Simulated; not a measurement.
# MgInN4: one candidate structure

Where does MgInN4 go from the start given, RbAlF4 type (P4/mmm, No. 123)?

Computed with an electronic-structure code (DFT PBE, scalar-relativistic, plane waves, PAW, unless a step's input says otherwise).

2 further runs of the same task are left out: 1 that didn't finish, 1 set aside as unsound or not needed.

## (1) The starting structure

Symmetry: P4/mmm, No. 123, tetragonal system. The conventional cell has a = 3.362 Å, b = 3.362 Å, c = 5.795 Å, α = 90.00°, β = 90.00°, γ = 90.00°. Mg (site symmetry 4/mmm) is surrounded by 6 N at 1.61 to 1.68 Å. In (site symmetry 4/mmm) has 8 N at 2.71 Å as nearest neighbours. Around N (site symmetry mmm) lie 2 Mg at 1.68 Å. N (site symmetry 4mm) is surrounded by 1 Mg at 1.61 Å.

As a file:

```
Mg In N
1.0
     3.36222    0.00000    0.00000
     0.00000    3.36222    0.00000
     0.00000    0.00000    5.79525
Mg In N
1 1 4
Direct
  0.00000 0.00000 0.00000
  0.50000 0.50000 0.50000
  0.50000 0.00000 0.00000
  0.00000 0.50000 0.00000
  0.00000 0.00000 0.27700
  0.00000 0.00000 0.72300
```

## (2) A first look at the start

input.yaml

```yaml
crystal:
  lattice:
    - [3.3622225518, 0.0, 0.0]
    - [0.0, 3.3622225518, 0.0]
    - [0.0, 0.0, 5.795252729]
  atoms:
    - { symbol: Mg, position: [0.0, 0.0, 0.0] }
    - { symbol: In, position: [0.5, 0.5, 0.5] }
    - { symbol: "N", position: [0.5, 0.0, 0.0] }
    - { symbol: "N", position: [0.0, 0.5, 0.0] }
    - { symbol: "N", position: [0.0, 0.0, 0.277] }
    - { symbol: "N", position: [0.0, 0.0, 0.723] }
basis:
  ecutwfc: 420
kpoints:
  mp_grid: { grid: [6, 6, 4] }
hamiltonian:
  xc: pbe
scf:
  occupations: { method: gaussian, width: 0.1 }
  lower_state_search: "off"
output:
  forces: true
  stress: true
  eigenvalues: true
```

Run with:

```
> dft run input.yaml --threads 1 --pin off --max-ram 2560MiB --backend cpu --events-out ev --progress --plain --runs-dir out
```

Output, shortened:

```text
Warning: RAYON_NUM_THREADS=1 ignored (pool sized by the plan → 1); use --threads N
[...]
Pseudopotentials: kind: paw
Pseudopotential: Mg, paw, valence charge 10, recommended cutoff 420 eV (normal), Mg.paw
Pseudopotential: In, paw, valence charge 13, recommended cutoff 420 eV (normal), In.paw
Pseudopotential: N, paw, valence charge 5, recommended cutoff 420 eV (normal), N.paw
Functional definition: PBE
[...]
Crystal: 6 atoms, lattice volume = 65.513 Å³
Basis set: ecut = 420 eV, 1291 PW (Γ), exchange–correlation on 48×48×80 points (8 copies of the dense FFT grid, shifted against one another)
Bands: 28, of which v1, the nominal top of the filled ones, is band 22 counted from 1 (21 counted from 0)
Symmetry: 16 space group operations
[...]
SCF converged after 8 iterations
Free energy (F): -9036.860800 eV
[...]
E sigma→0 (E₀):  -9036.848770 eV
Entropy (-TS):   -0.024061 eV (-4.010 meV/atom)
Fermi energy:    8.764754 eV
[...]
--- Forces (eV/Å), atoms counted from 1 ---
  atom   1  Mg     0.00000000     0.00000000     0.00000000
  atom   2  In    -0.00000000    -0.00000000     0.00000000
  atom   3  N      0.00000000    -0.00000000     0.00000000
  atom   4  N      0.00000000    -0.00000000     0.00000000
  atom   5  N      0.00000000     0.00000000    10.94399484
  atom   6  N      0.00000000     0.00000000   -10.94399484
[...]
--- Stress (GPa, compression-positive) ---
       48.460828       0.000000       0.000000
        0.000000      48.460828       0.000000
        0.000000       0.000000      75.966952
  P = ⅓ Tr σ = 57.6295 GPa (576.295 kbar)
--- Band table (eV; the first three rows and the last of 30) ---
[... band rows left out ...]
[...]
```

It took 3.4 s on 1 thread of Arm Neoverse V1, shared host; peak memory 0.34 GiB.

From the probe: pressure 57.6 GPa, largest force 10.94 eV/Å, gap on this mesh none (metal). Stress or forces are large, so a loose relaxation on a coarse mesh comes first.

(Continued in part 2 of 3.)
